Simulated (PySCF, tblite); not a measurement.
# C4H11BS: geometry, infrared bands and NMR shifts

Aim: predict the infrared bands and NMR shifts of C4H11BS (`CSBC(C)C`).

Programs: tblite 0.8.0 and PySCF 2.14.0, with density-fitted response routines of our own. Each step states its level of theory. These are calculated values for one molecule in the gas phase, unless marked as measured. Atoms are numbered from 0 throughout.

## Step 1: The starting structure

17 atoms, charge 0, multiplicity 1; geometry from: force field or distance geometry start.

Bonds of the start (Å): C0–S1 1.82, S1–B2 1.87, B2–C3 1.59, C3–C4 1.53, C3–C5 1.53, C0–H6 1.11, C0–H7 1.11, C0–H8 1.11, B2–H9 1.19, C3–H10 1.12, C4–H11 1.11, C4–H12 1.11, C4–H13 1.12, C5–H14 1.11, C5–H15 1.12, C5–H16 1.11.

## Step 2: Optimising the geometry with GFN2-xTB

The job: settings as JSON, then the geometry in Å.

```
{"job": {"kind": "relax", "xc": "GFN2-xTB", "basis": "xTB"}, "charge": 0, "multiplicity": 1}
C      2.697700    -0.366300    -0.870500
S      2.235500     0.968600     0.281600
B      0.425200     0.953600    -0.189100
C     -0.620500     0.009400     0.557700
C     -1.255900    -0.984400    -0.412200
C     -1.698500     0.834800     1.268200
H      2.149300    -1.295100    -0.614900
H      2.454000    -0.058600    -1.906800
H      3.784700    -0.555100    -0.795600
H      0.037500     1.660600    -1.059800
H     -0.066700    -0.580000     1.332700
H     -0.475000    -1.606800    -0.903700
H     -1.952000    -1.663900     0.128200
H     -1.822700    -0.444600    -1.208900
H     -2.392800     0.177800     1.825700
H     -1.228500     1.527700     2.017500
H     -2.278200     1.434300     0.540200
```

Run with:

```console
$ OMP_NUM_THREADS=1 python probes_run.py task.json out
```

One launch serves the whole session: the jobs run in the order shown.

The program printed:

```text
step      E/eV     max force
  0    -507.00676    1.097
  1    -507.09253    0.398
  2    -507.11415    0.333
  3    -507.12120    0.223
  4    -507.12601    0.134
  5    -507.12808    0.128
  6    -507.13107    0.145
  7    -507.13316    0.111
  8    -507.13429    0.064
  9    -507.13470    0.039
 10    -507.13499    0.046
 11    -507.13530    0.044
 12    -507.13561    0.045
 13    -507.13589    0.046
 14    -507.13621    0.048
 15    -507.13666    0.055
 16    -507.13737    0.067
 17    -507.13841    0.102
 18    -507.13967    0.113
 19    -507.14092    0.100
 20    -507.14222    0.118
 21    -507.14393    0.130
 22    -507.14704    0.234
 23    -507.15244    0.339
 24    -507.16069    0.342
 25    -507.17454    0.336
 26    -507.19224    0.478
 27    -507.19845    0.873
 28    -507.23617    0.838
 29    -507.27183    0.639
 30    -507.35666    0.514
 31    -507.39516    0.611
 32    -507.43186    0.648
 33    -507.50587    0.830
 34    -507.52758    0.449
 35    -507.54944    0.437
 36    -507.56611    0.315
 37    -507.59663    0.329
 38    -507.61044    0.323
 39    -507.63007    0.368
 40    -507.64963    0.386
 41    -507.67997    0.370
 42    -507.70926    0.398
 43    -507.73080    0.440
 44    -507.74617    0.346
 45    -507.75768    0.484
 46    -507.77209    0.263
 47    -507.78253    0.189
 48    -507.78849    0.197
 49    -507.79257    0.152
 50    -507.79535    0.087
 51    -507.79696    0.070
 52    -507.79830    0.087
 53    -507.79962    0.099
 54    -507.80118    0.106
 55    -507.80302    0.108
 56    -507.80509    0.148
 57    -507.80711    0.128
 58    -507.80884    0.108
 59    -507.81024    0.080
 60    -507.81148    0.082
 61    -507.81248    0.081
 62    -507.81308    0.044
 63    -507.81339    0.036
 64    -507.81361    0.039
 65    -507.81385    0.055
 66    -507.81415    0.056
 67    -507.81449    0.039
 68    -507.81487    0.042
 69    -507.81530    0.051
 70    -507.81583    0.068
 71    -507.81652    0.072
 72    -507.81743    0.064
 73    -507.81843    0.066
 74    -507.81928    0.072
 75    -507.81984    0.068
 76    -507.82024    0.061
 77    -507.82058    0.053
 78    -507.82091    0.048
 79    -507.82116    0.040
 80    -507.82138    0.035
 81    -507.82160    0.035
 82    -507.82186    0.032
 83    -507.82208    0.031
 84    -507.82227    0.036
 85    -507.82243    0.034
 86    -507.82262    0.034
 87    -507.82280    0.034
 88    -507.82295    0.025
 89    -507.82305    0.025
 90    -507.82316    0.025
 91    -507.82332    0.034
 92    -507.82352    0.034
 93    -507.82378    0.040
 94    -507.82413    0.052
 95    -507.82453    0.065
 96    -507.82498    0.054
 97    -507.82537    0.095
 98    -507.82580    0.047
 99    -507.82615    0.046
100    -507.82676    0.054
101    -507.82712    0.051
102    -507.82760    0.042
103    -507.82783    0.046
104    -507.82811    0.038
105    -507.82834    0.037
106    -507.82862    0.029
107    -507.82878    0.037
108    -507.82915    0.049
109    -507.82974    0.065
110    -507.83067    0.098
111    -507.81918    0.513
112    -507.83177    0.073
113    -507.83248    0.061
114    -507.82933    0.405
115    -507.83459    0.072
116    -507.83565    0.054
117    -507.82443    0.603
118    -507.83683    0.055
119    -507.83763    0.055
120    -507.83142    0.474
121    -507.83906    0.046
122    -507.83979    0.042
123    -507.84032    0.177
124    -507.84105    0.063
125    -507.84130    0.054
126    -507.84176    0.028
127    -507.84182    0.018
128    -507.84190    0.019
129    -507.84199    0.025
130    -507.84210    0.025
131    -507.84224    0.030
132    -507.84244    0.037
133    -507.84269    0.052
134    -507.84297    0.059
135    -507.84325    0.056
136    -507.84352    0.048
137    -507.84373    0.063
138    -507.84417    0.052
139    -507.84482    0.042
140    -507.84515    0.126
141    -507.84577    0.082
142    -507.84599    0.034
143    -507.84608    0.016
144    -507.84611    0.011
145    -507.84615    0.015
146    -507.84619    0.018
147    -507.84624    0.024
148    -507.84629    0.027
149    -507.84633    0.026
150    -507.84638    0.024
151    -507.84646    0.026
152    -507.84661    0.035
153    -507.84681    0.043
154    -507.84706    0.042
155    -507.84734    0.037
156    -507.84766    0.043
157    -507.84808    0.047
158    -507.84853    0.040
159    -507.84883    0.033
160    -507.84901    0.028
161    -507.84910    0.024
162    -507.84917    0.013
163    -507.84921    0.009
```

Step by step: (not every step is listed)

```csv
step,energy from step 0 (eV),largest force (eV/Å)
0,0.0000,1.0965
1,-0.0858,0.3977
2,-0.1074,0.3331
3,-0.1144,0.2233
4,-0.1193,0.1345
5,-0.1213,0.1277
6,-0.1243,0.1450
7,-0.1264,0.1108
8,-0.1275,0.0642
23,-0.1457,0.3390
38,-0.6037,0.3231
53,-0.7929,0.0993
68,-0.8081,0.0424
83,-0.8153,0.0309
98,-0.8190,0.0474
113,-0.8257,0.0615
128,-0.8351,0.0191
143,-0.8393,0.0156
158,-0.8418,0.0404
159,-0.8421,0.0328
160,-0.8423,0.0284
161,-0.8423,0.0239
162,-0.8424,0.0134
163,-0.8425,0.0086
```

Distances of close pairs at the start and the end, largest changes first:

```csv
bond,before (Å),after (Å),change (Å)
S1–B2,1.871,1.756,-0.115
C5–H15,1.124,1.088,-0.036
C4–H13,1.117,1.088,-0.029
C4–H11,1.113,1.089,-0.024
C4–H12,1.113,1.089,-0.024
C0–H7,1.108,1.085,-0.024
C3–H10,1.120,1.097,-0.024
C0–H6,1.108,1.085,-0.023
```

The final coordinates are the input of the step that follows.

## Step 3: Harmonic vibrations with GFN2-xTB

The job: settings as JSON, then the geometry in Å.

```
{"job": {"kind": "ir", "xc": "GFN2-xTB", "basis": "xTB"}, "charge": 0, "multiplicity": 1}
C      2.562278    -0.508099    -0.459245
S      1.943267     1.135951    -0.976697
B      0.278293     1.228034    -0.427215
C     -0.496374     0.054219     0.317151
C     -1.245271    -0.795250    -0.725669
C     -1.500113     0.586975     1.346731
H      2.566122    -0.569006     0.624175
H      1.941175    -1.287885    -0.886328
H      3.575632    -0.591924    -0.837526
H     -0.259117     2.232911    -0.691071
H      0.185703    -0.619576     0.849314
H     -0.558758    -1.221815    -1.454934
H     -1.777981    -1.610585    -0.238500
H     -1.968474    -0.183470    -1.260420
H     -2.021299    -0.234958     1.835474
H     -0.993180     1.173520     2.110093
H     -2.238903     1.222987     0.864757
```

The program printed:

```text
mode    cm-1     km/mol
  1      50.4      0.35
  2     114.1      2.22
  3     142.4      0.13
  4     163.2      0.84
  5     204.7      0.07
  6     227.8      0.04
  7     296.3      0.89
  8     309.7      0.49
  9     344.7      1.73
 10     432.2      1.16
 11     700.3     70.16
 12     706.3     24.52
 13     778.4      4.28
 14     885.7     12.80
 15     932.0      3.28
 16     938.1      3.65
 17     944.9      2.10
 18     955.9     31.11
 19     990.1      1.19
 20    1070.5     87.61
 21    1094.9     26.53
 22    1117.4     20.09
 23    1179.9      6.65
 24    1289.4      5.82
 25    1311.7      0.97
 26    1326.6      4.80
 27    1405.3      0.98
 28    1420.4      0.04
 29    1449.9      5.69
 30    1458.9      6.15
 31    1499.6      0.35
 32    1503.3      2.39
 33    1509.4      3.15
 34    1513.0      2.23
 35    2656.1     90.44
 36    2919.0     46.63
 37    3007.8      4.05
 38    3012.4    100.48
 39    3018.8     39.78
 40    3028.3     22.99
 41    3034.1     33.73
 42    3038.0     45.34
 43    3039.4      7.23
 44    3050.9      6.10
 45    3061.6      3.08
```

Hardware: 1 thread of Arm Neoverse N1, shared host.

The strongest bands and the atoms that carry them (share of the mass-weighted mode):

```csv
cm⁻¹,km/mol,atoms
700,70.2,"H9 53 %, B2 31 %"
1070,87.6,"B2 38 %, H9 24 %, H10 12 %"
2656,90.4,H9 92 %
2919,46.6,H10 93 %
3012,100.5,"H14 59 %, H12 29 %"
3019,39.8,H11 74 %
3034,33.7,"H13 68 %, H15 14 %"
3038,45.3,"H16 72 %, H13 11 %"
```

## Step 4: Shielding tensors: PBE0/pcSseg-1

The job, as its differences from that of step 3:

```diff
@@ -1,2 +1,2 @@
-{"job": {"kind": "ir", "xc": "GFN2-xTB", "basis": "xTB"}, "charge": 0, "multiplicity": 1}
+{"job": {"kind": "nmr", "xc": "PBE0", "basis": "pcSseg-1"}, "charge": 0, "multiplicity": 1}
 C      2.562278    -0.508099    -0.459245
```

With the program's defaults for keys left out, this is: GIAO PBE0/pcSseg-1 NMR shielding, non-relativistic, gas phase.

The program printed:

```text
coarse grid: 13880 points
cycle   1  E = -581.6161592862  dE =  3.452e-01  |g| = 3.802e-01  |ddm| = 3.439e+00
cycle   2  E = -581.6104359252  dE =  5.723e-03  |g| = 4.209e-01  |ddm| = 7.768e-01
cycle   3  E = -581.6575980712  dE = -4.716e-02  |g| = 4.916e-02  |ddm| = 4.152e-01
cycle   4  E = -581.6581636557  dE = -5.656e-04  |g| = 2.115e-02  |ddm| = 8.299e-02
cycle   5  E = -581.6582722968  dE = -1.086e-04  |g| = 5.039e-03  |ddm| = 2.529e-02
cycle   6  E = -581.6582788545  dE = -6.558e-06  |g| = 1.584e-03  |ddm| = 6.987e-03
final grid: 126880 points
cycle   7  E = -581.6958690393  dE = -4.816e-05  |g| = 1.053e-02  |ddm| = 3.303e-02
cycle   8  E = -581.6958522070  dE =  1.683e-05  |g| = 1.324e-02  |ddm| = 1.976e-02
cycle   9  E = -581.6958971642  dE = -4.496e-05  |g| = 6.934e-04  |ddm| = 1.195e-02
cycle  10  E = -581.6958972871  dE = -1.229e-07  |g| = 2.425e-04  |ddm| = 1.074e-03
cycle  11  E = -581.6958973009  dE = -1.378e-08  |g| = 5.798e-05  |ddm| = 2.482e-04
cycle  12  E = -581.6958973018  dE = -8.835e-10  |g| = 2.181e-05  |ddm| = 8.944e-05
converged SCF energy = -581.6958973018

GIAO shielding tensors (ppm)
atom      isotropic    diamagn.    paramagn.     s11        s22        s33       span
  0 C      169.990     252.392     -82.402    160.821    162.741    186.408     25.586
  1 S      425.308    1058.425    -633.116    180.524    533.253    562.149    381.625
  2 B       30.019     194.838    -164.819    -41.524     15.959    115.621    157.145
  3 C      162.195     249.463     -87.268    148.543    161.816    176.227     27.685
  4 C      167.687     248.559     -80.872    150.234    164.723    188.103     37.870
  5 C      164.417     246.332     -81.915    149.888    157.849    185.515     35.627
  6 H       29.296      31.831      -2.535     24.724     27.643     35.522     10.797
  7 H       29.366      32.417      -3.051     24.090     29.026     34.982     10.892
  8 H       29.626      28.984       0.643     24.302     27.241     37.336     13.034
  9 H       24.943      30.581      -5.638     20.958     26.020     27.849      6.891
 10 H       29.946      35.283      -5.337     25.360     29.403     35.073      9.713
 11 H       30.872      31.648      -0.776     25.279     30.322     37.014     11.736
 12 H       30.573      30.855      -0.282     26.944     27.835     36.940      9.997
 13 H       30.907      30.936      -0.029     27.323     28.608     36.790      9.466
 14 H       30.650      30.044       0.606     26.425     28.521     37.004     10.579
 15 H       30.471      30.001       0.470     25.842     28.220     37.351     11.509
 16 H       30.633      30.115       0.517     27.034     28.422     36.441      9.407
```

It took 44 s on 1 thread of Arm Neoverse N1, shared host; peak memory 0.74 GiB.

The references, computed at this level on geometries of the same kind, shield at (ppm): 1H TMS 31.72, 13C TMS 186.9, 11B BF3·OEt2 100.1, 33S CS2 504. Their shielding less the atom's gives the shift. The references are single molecules in the gas phase. Atoms listed in one row are averaged.

```csv
atoms,environment,σ (ppm),δ (ppm),δ scaled to CDCl3
C3,sp3 CH bonded to B,162.2,24.7,22.2
"C4, C5",methyl carbon,166.1,20.9,18.5
C0,methyl carbon bonded to S,170.0,16.9,10.2
H9,"hydrogen on a boron bonded to C, S",24.94,6.77,–
"H6, H7, H8",hydrogen on a methyl carbon bonded to S,29.43,2.29,2.26
H10,hydrogen on an sp3 CH bonded to B,29.95,1.77,1.78
"H11, H12, H13, H14, H15, H16",hydrogen on a methyl carbon,30.68,1.03,1.08
S1,"sulfur bonded to C, B",425,78,–
B2,"boron bonded to C, S, H",30.0,70.0,–
```

The scaled column applies a straight-line fit of computed shieldings to shifts measured in CDCl3, with any fitted terms for Cl, Br or S neighbours (root-mean-square error 0.16 ppm for H, 1.9 ppm for C).

Charges from the same density, by scheme (e):

```csv
atoms,Mulliken,IAO,Hirshfeld,ESP fit
C0,-0.40,-0.50,-0.11,-0.26
S1,-0.16,0.16,0.00,-0.20
B2,0.23,-0.07,0.09,0.02
C3,-0.54,-0.23,-0.09,0.56
"C4, C5",-0.23,-0.40,-0.12,-0.63
```

Mayer bond orders: C0–S1 1.00, S1–B2 1.32, B2–C3 0.95, C3–C4 1.02, C3–C5 1.04.

The fields below are evaluated on a grid from the run's orbitals.

Frontier orbitals at PBE0/pcSseg-1, with the share of their density that lies nearest to each atom:

```csv
orbital,energy (eV),lies on
HOMO,-7.64,S1 71 %; B2 13 %
LUMO,-0.68,B2 47 %; S1 18 %; H9 13 %
```

ELF in a plane through or near 6 of the atoms.

Ten even steps from '0' (0.00) to '9' (1.00):
```
0000000000000000000000000000
0000000000000000000000000000
0000000000000000000000000000
0000000000000000021000000000
0000000001110000687200000000
0000000001220000898300000000
0000000000110100797420000000
0000342222101232544761000000
0003998565201555822762000000
0007999335302641954640000000
0006999438502553522210000000
0001786799900258510000000000
0000011899900145762000000000
0000000899702556998100000000
0000000142006746999400000000
0000000000004423998200000000
0000000000000000452000000000
0000000000000000000000000000
0000000000000000000000000000
0000000000000000000000000000
```
The map spans 12.6 Å across and 9.0 Å up, centred on the molecule. Atoms in the plane (x, y in Å): C0 (-2.6, 0.1), C3 (0.6, 0.1), C5 (1.9, 0.8), H7 (-2.3, -0.9), H8 (-3.7, 0.1), H12 (1.4, -1.9).

log10 of the density (e/Å³) in the same plane.

Ten even steps from '0' (-4.0) to '9' (1.3):
```
0000000000000000000000000000
0000000000000000000000000000
0000000001110001111100000000
0000000122222112333220000000
0000001233333223444431000000
0000112344443334565542100000
0001234455544445677653210000
0002345666555566777764310000
0013566777655677789764310000
0014577897656788777764310000
0013567787655678766543210000
0013456777655677765442100000
0002344677644567765432100000
0001233555545667775431000000
0000012333334566775421000000
0000001122224455654320000000
0000000000113334443210000000
0000000000001222322100000000
0000000000000001100000000000
0000000000000000000000000000
```
The map spans 12.6 Å across and 9.0 Å up, centred on the molecule. Atoms in the plane (x, y in Å): C0 (-2.6, 0.1), C3 (0.6, 0.1), C5 (1.9, 0.8), H7 (-2.3, -0.9), H8 (-3.7, 0.1), H12 (1.4, -1.9).

On the surface of density 0.002 e/bohr³ the electrostatic potential runs from -0.78 V near S1 to 0.96 V near H7.

## Step 5: Results

| quantity | value |
| --- | --- |
| strongest single infrared mode (GFN2-xTB) | 3012 cm⁻¹, 100 km/mol |
| zero-point energy (GFN2-xTB) | 90.3 kcal/mol |
| 13C shifts against TMS (PBE0/pcSseg-1, means over atoms taken as alike) | 24.7, 20.9, 16.9 ppm |
| 1H shifts against TMS (PBE0/pcSseg-1, means over atoms taken as alike) | 6.77, 2.29, 1.77, 1.03 ppm |
| 33S shifts against CS2 (PBE0/pcSseg-1) | 78 ppm |
| 11B shifts against BF3·OEt2 (PBE0/pcSseg-1) | 70.0 ppm |
| surface potential, least and greatest | -0.78 V and 0.96 V |

What this shows: The optimisation took 163 steps and gained 0.842 eV; among the close pairs (by a distance rule), S1–B2 changed most, from 1.871 to 1.756 Å. All 45 modes are real, so the xTB geometry is a minimum. The strongest single mode, at 3012 cm⁻¹, moves mainly H14. GFN2-xTB is a fitted tight-binding method: band positions and strengths are rough. Its intensities can rank the bands wrongly. At PBE0/pcSseg-1: Shielding is most anisotropic at S1 (span 382 ppm, paramagnetic term -633 ppm). At PBE0/pcSseg-1, counted by nearest atom on the grid, the HOMO lies on S1 71 %; B2 13 %, the LUMO on B2 47 %; S1 18 %.
